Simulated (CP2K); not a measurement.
**GeH3O (SMILES [O][GeH3]) at UB3LYP-D3(0)/DZVP-MOLOPT-PBE-GTH (core potential, admm exchange DEFAULT, admm type ADMMS, ngrids 4)**

Aim: the energy change on altering one bond length of GeH3O at UB3LYP-D3(0)/DZVP-MOLOPT-PBE-GTH (core potential, admm exchange DEFAULT, admm type ADMMS, ngrids 4), from 2 runs. 

The results are computed with CP2K 2026.2.

1 further run of the same task is left out (set aside as unsound or not needed).

## Step 1: The structure to begin with

GeH3O: 5 atoms, total charge 0, spin state doublet. As SMILES, `[O][GeH3]`. The coordinates come from a PBE0-D4/def2-TZVP relaxation.

Bond lengths: O1–Ge2 1.795 Å, Ge2–H3 1.536 Å, Ge2–H4 1.536 Å, Ge2–H5 1.537 Å. Angles: O1–Ge2–H3 109.7°, O1–Ge2–H4 109.7°, O1–Ge2–H5 102.4°, H3–Ge2–H4 111.5°, H3–Ge2–H5 111.6°, H4–Ge2–H5 111.6°.

## Step 2: Energy and forces at UB3LYP-D3(0)/DZVP-MOLOPT-PBE-GTH (core potential, admm exchange DEFAULT, admm type ADMMS, ngrids 4)

gas.inp reads:

```
&GLOBAL
 PROJECT_NAME gas
 RUN_TYPE ENERGY_FORCE
 PRINT_LEVEL MEDIUM
&END
&FORCE_EVAL
 METHOD QUICKSTEP
 &DFT
  BASIS_SET_FILE_NAME BASIS_MOLOPT_UZH
  BASIS_SET_FILE_NAME BASIS_ADMM_UZH
  POTENTIAL_FILE_NAME POTENTIAL_UZH
  CHARGE 0
  MULTIPLICITY 2
  UKS T
  ! Quickstep
  &QS
   METHOD GAPW
   EPS_DEFAULT 1.0E-10
  &END
  &MGRID
   CUTOFF 250
   REL_CUTOFF 40
   NGRIDS 4
  &END
  &POISSON
   PERIODIC NONE
   POISSON_SOLVER WAVELET
  &END
  ! self-consistent field
  &SCF
   SCF_GUESS ATOMIC
   EPS_SCF 1.0E-06
   MAX_SCF 40
   &OT ON
    MINIMIZER DIIS
    PRECONDITIONER FULL_ALL
   &END
   &OUTER_SCF
    EPS_SCF 1.0E-06
    MAX_SCF 10
   &END
  &END
  &XC
   &XC_FUNCTIONAL
    &HYB_GGA_XC_B3LYP
    &END
   &END
   &HF
    FRACTION 0.2
    &SCREENING
     EPS_SCHWARZ 1.0E-09
     SCREEN_ON_INITIAL_P F
    &END
    &INTERACTION_POTENTIAL
     POTENTIAL_TYPE COULOMB
    &END
    &MEMORY
     MAX_MEMORY 1050
    &END
   &END
   &VDW_POTENTIAL
    POTENTIAL_TYPE PAIR_POTENTIAL
    &PAIR_POTENTIAL
     TYPE DFTD3
     PARAMETER_FILE_NAME dftd3.dat
     REFERENCE_FUNCTIONAL B3LYP
     R_CUTOFF 15
    &END
   &END
  &END
  &AUXILIARY_DENSITY_MATRIX_METHOD
   ADMM_TYPE ADMMS
   EXCH_CORRECTION_FUNC DEFAULT
  &END
  &PRINT
   &MOMENTS
    PERIODIC F
    REFERENCE COM
    MAX_MOMENT 1
   &END
   &MO_CUBES
    NLUMO 5
    NHOMO -1
    WRITE_CUBE F
   &END
   &HIRSHFELD OFF
   &END
  &END
 &END
 &SUBSYS
  ! box in angstrom
  &CELL
   ABC [angstrom] 9.5 9.5 9.5
   PERIODIC NONE
  &END
  &COORD
   O      3.510200     5.340950     5.926000
   Ge     5.026400     4.866050     5.091800
   H      4.791900     4.831150     3.574000
   H      5.502100     3.504250     5.620200
   H      5.989800     5.995750     5.490100
  &END
  &KIND O
   BASIS_SET ORB DZVP-MOLOPT-PBE-GTH-q6
   BASIS_SET AUX_FIT admm-tzp-q6
   POTENTIAL GTH-PBE-q6
  &END
  &KIND Ge
   BASIS_SET ORB DZVP-MOLOPT-PBE-GTH-q4
   BASIS_SET AUX_FIT admm-tzp-q4
   POTENTIAL GTH-PBE-q4
  &END
  &KIND H
   BASIS_SET ORB DZVP-MOLOPT-PBE-GTH-q1
   BASIS_SET AUX_FIT admm-tzp-q1
   POTENTIAL GTH-PBE-q1
  &END
 &END
 &PRINT
  &FORCES ON
  &END
 &END
&END
```

The run is started by

```console
$ OMP_NUM_THREADS=1 cp2k.psmp gas.inp > gas.out
```

Output:

```text
CP2K| version string:                                       CP2K version 2026.2
[...]
 GLOBAL| Method name                                                        CP2K
[...]
 GLOBAL| Run type                                                   ENERGY_FORCE
[...]
 DFT| Spin unrestricted (spin-polarized) Kohn-Sham calculation               UKS
 DFT| Multiplicity                                                             2
[...]
 DFT| Charge                                                                   0
[...]
 FUNCTIONAL| HYB_GGA_XC_B3LYP:
[...]
 QS| Method:                                                                GAPW
[...]
 QS| Density cutoff [a.u.]:                                                125.0
[...]
 QS| Relative density cutoff [a.u.]:                                        20.0
[...]
                             - Atoms:                                          5
[...]
                             - Spherical basis functions:                     41
[...]
 Number of electrons:                                                          7
[...]
     1 OT DIIS     0.15E+00    3.6     0.09893507       -20.5182864463 -2.05E+01
[...]
    23 OT DIIS     0.15E+00    2.8     0.00000057       -21.6243312764 -1.60E-09
  *** SCF run converged in    23 steps ***
[...]
  Overlap energy of the core charge distribution:               0.00000203146990
  Self energy of the core charge distribution:                -54.11208610379977
  Core Hamiltonian energy:                                     15.09103718147460
  Hartree energy:                                              25.79987638738042
  Exchange-correlation energy:                                 -4.40469513254295
  Hartree-Fock Exchange energy:                                -1.02970526269547
  Dispersion energy:                                           -0.00153641989811
[...]
                     Mulliken Population Analysis
 #  Atom  Element  Kind  Atomic population (alpha,beta) Net charge  Spin moment
       1     O        1         3.734376     2.760604    -0.494980     0.973773
       2     Ge       2         1.573844     1.630387     0.795769    -0.056543
       3     H        3         0.558364     0.547161    -0.105525     0.011203
       4     H        3         0.556442     0.548694    -0.105136     0.007748
       5     H        3         0.576974     0.513155    -0.090129     0.063819
 # Total charge and spin        7.000000     6.000000     0.000000     1.000000
[...]
  Dipole moment [Debye]
    X=  0.1941754E+01 Y= -0.5991655E+00 Z= -0.1070892E+01  Total=      2.2970020
[...]
 HOMO - LUMO gap [eV] :    3.573634
 ENERGY| Total FORCE_EVAL ( QS ) energy [hartree]            -21.624331277281360
 FORCES| Atomic forces [hartree/bohr]
 FORCES|   Atom     x               y               z               |f|
 FORCES|      1 -4.43088129E-03  1.08107499E-03  2.23367861E-03   5.07845964E-03
 FORCES|      2  8.08419485E-03 -3.04536022E-03 -4.53526566E-03   9.75689807E-03
 FORCES|      3  9.13630651E-04  2.30007863E-04  5.38047282E-03   5.46233580E-03
 FORCES|      4 -1.50839291E-03  4.82717048E-03 -1.92636317E-03   5.41181107E-03
 FORCES|      5 -3.21461890E-03 -3.72081993E-03 -1.29562694E-03   5.08497048E-03
 FORCES| Sum    -1.56067596E-04 -6.27926822E-04 -1.43104335E-04
 FORCES| Total atomic force                                       6.62667366E-04
[...]
```

Run time: 3.1 min. Hardware: 1 thread of Arm Neoverse V2, shared host; peak memory 0.69 GiB.

## Step 3: The distorted shape at the same level

calc.inp reads:

```
&FORCE_EVAL
    METHOD QUICKSTEP
    &DFT
        BASIS_SET_FILE_NAME BASIS_MOLOPT_UZH
        BASIS_SET_FILE_NAME BASIS_ADMM_UZH
        POTENTIAL_FILE_NAME POTENTIAL_UZH
        MULTIPLICITY 2
        UNRESTRICTED_KOHN_SHAM T
        &QS
            METHOD GAPW
            EPS_DEFAULT 1.0E-10
        &END QS
        &MGRID
            CUTOFF 250
            REL_CUTOFF 40
            NGRIDS 4
        &END MGRID
        &POISSON
            PERIODIC NONE
            POISSON_SOLVER WAVELET
        &END POISSON
        &SCF
            SCF_GUESS ATOMIC
            EPS_SCF 1.0E-06
            MAX_SCF 40
            &OT
                MINIMIZER DIIS
                PRECONDITIONER FULL_ALL
            &END OT
            &OUTER_SCF
                EPS_SCF 1.0E-06
                MAX_SCF 10
            &END OUTER_SCF
        &END SCF
        &XC
            &XC_FUNCTIONAL
                &HYB_GGA_XC_B3LYP
                &END HYB_GGA_XC_B3LYP
            &END XC_FUNCTIONAL
            &HF
                FRACTION 0.2
                &SCREENING
                    EPS_SCHWARZ 1.0E-09
                &END SCREENING
                &MEMORY
                    MAX_MEMORY 1050
                &END MEMORY
            &END HF
            &VDW_POTENTIAL
                POTENTIAL_TYPE PAIR_POTENTIAL
                &PAIR_POTENTIAL
                    TYPE DFTD3
                    PARAMETER_FILE_NAME dftd3.dat
                    REFERENCE_FUNCTIONAL B3LYP
                    R_CUTOFF 15
                &END PAIR_POTENTIAL
            &END VDW_POTENTIAL
        &END XC
        &AUXILIARY_DENSITY_MATRIX_METHOD
            ADMM_TYPE ADMMS
            EXCH_CORRECTION_FUNC DEFAULT
        &END AUXILIARY_DENSITY_MATRIX_METHOD
        &PRINT
            &MOMENTS
                PERIODIC F
                REFERENCE COM
                MAX_MOMENT 1
            &END MOMENTS
            &MO_CUBES
                NLUMO 5
                NHOMO -1
                WRITE_CUBE F
            &END MO_CUBES
            &HIRSHFELD OFF
            &END HIRSHFELD
        &END PRINT
    &END DFT
    &SUBSYS
        &CELL
            ABC 10.4 10.4 10.4
            PERIODIC NONE
        &END CELL
        &COORD
            O      3.505350     6.075884     6.626254
            Ge     5.931250     5.316050     5.291546
            H      5.696750     5.281150     3.773746
            H      6.406950     3.954250     5.819946
            H      6.894650     6.445750     5.689846
        &END COORD
        &KIND O
            BASIS_SET ORB DZVP-MOLOPT-PBE-GTH-q6
            BASIS_SET AUX_FIT admm-tzp-q6
            POTENTIAL GTH-PBE-q6
        &END KIND
        &KIND Ge
            BASIS_SET ORB DZVP-MOLOPT-PBE-GTH-q4
            BASIS_SET AUX_FIT admm-tzp-q4
            POTENTIAL GTH-PBE-q4
        &END KIND
        &KIND H
            BASIS_SET ORB DZVP-MOLOPT-PBE-GTH-q1
            BASIS_SET AUX_FIT admm-tzp-q1
            POTENTIAL GTH-PBE-q1
        &END KIND
    &END SUBSYS
    &PRINT
        &FORCES ON
        &END FORCES
    &END PRINT
&END FORCE_EVAL
&GLOBAL
    PROJECT_NAME calc
    RUN_TYPE ENERGY_FORCE
    PRINT_LEVEL MEDIUM
&END GLOBAL
```

The run is started by

```console
$ OMP_NUM_THREADS=1 cp2k.psmp calc.inp > calc.out
```

Output, shortened:

```text
CP2K| version string:                                       CP2K version 2026.2
[...]
 GLOBAL| Method name                                                        CP2K
[...]
 GLOBAL| Run type                                                   ENERGY_FORCE
[...]
 DFT| Spin unrestricted (spin-polarized) Kohn-Sham calculation               UKS
 DFT| Multiplicity                                                             2
[...]
 DFT| Charge                                                                   0
[...]
 FUNCTIONAL| HYB_GGA_XC_B3LYP:
[...]
 QS| Method:                                                                GAPW
[...]
 QS| Density cutoff [a.u.]:                                                125.0
[...]
 QS| Relative density cutoff [a.u.]:                                        20.0
[...]
                             - Atoms:                                          5
[...]
                             - Spherical basis functions:                     41
[...]
 Number of electrons:                                                          7
[...]
     1 OT DIIS     0.15E+00    3.8     0.10059515       -20.7242472601 -2.07E+01
[...]
    39 OT DIIS     0.15E+00    3.0     0.00000070       -21.5268440026 -7.20E-08
  *** SCF run converged in    39 steps ***
[...]
  Overlap energy of the core charge distribution:               0.00000195476298
  Self energy of the core charge distribution:                -54.11208610379977
  Core Hamiltonian energy:                                     14.77823497341217
  Hartree energy:                                              26.10029712678085
  Exchange-correlation energy:                                 -4.30792552294427
  Hartree-Fock Exchange energy:                                -1.00612678342710
  Dispersion energy:                                           -0.00130314805780
[...]
                     Mulliken Population Analysis
 #  Atom  Element  Kind  Atomic population (alpha,beta) Net charge  Spin moment
       1     O        1         3.955174     2.355639    -0.310813     1.599536
       2     Ge       2         1.468125     2.004312     0.527563    -0.536187
       3     H        3         0.527859     0.547070    -0.074929    -0.019210
[...]
  Dipole moment [Debye]
    X=  0.3068877E+01 Y= -0.9857021E+00 Z= -0.1694983E+01  Total=      3.6417827
[...]
 HOMO - LUMO gap [eV] :    3.752462
 ENERGY| Total FORCE_EVAL ( QS ) energy [hartree]            -21.526843995417458
[...]
```

Run time: 4 min. Hardware: 1 thread of Arm Neoverse V2, shared host; peak memory 0.76 GiB.

## Step 4: What came out

At UB3LYP-D3(0)/DZVP-MOLOPT-PBE-GTH (core potential, admm exchange DEFAULT, admm type ADMMS, ngrids 4):

```
                                                          quantity         value
                                         first shape: total energy  -21.62433 Eh
                                        first shape: dipole moment        2.30 D
                   first shape: HOMO energy (highest over α and β)      -8.05 eV
                    first shape: LUMO energy (lowest over α and β)      -4.48 eV
                                    first shape: dispersion energy  -4.03 kJ/mol
                                                 first shape: ⟨S²⟩         0.754
                             first shape: largest force on an atom    0.502 eV/Å
                                     distorted shape: total energy  -21.52684 Eh
                                    distorted shape: dipole moment        3.64 D
               distorted shape: HOMO energy (highest over α and β)      -7.06 eV
                distorted shape: LUMO energy (lowest over α and β)      -3.45 eV
                                distorted shape: dispersion energy  -3.42 kJ/mol
                                             distorted shape: ⟨S²⟩         1.178
energy change with the O1–Ge2 bond stretched from 1.795 to 2.871 Å      2.653 eV
```

In words: With the O1–Ge2 bond stretched from 1.795 to 2.871 Å the energy rises by 2.65 eV (61 kcal/mol). The first shape isn't relaxed at this level, so the change isn't measured from a minimum. The largest force (first shape) is 0.50 eV/Å: the shape isn't a stationary point for this species at this level. ⟨S²⟩ (distorted shape) is 1.18 where a pure doublet has 0.75: the reference is spin-contaminated.
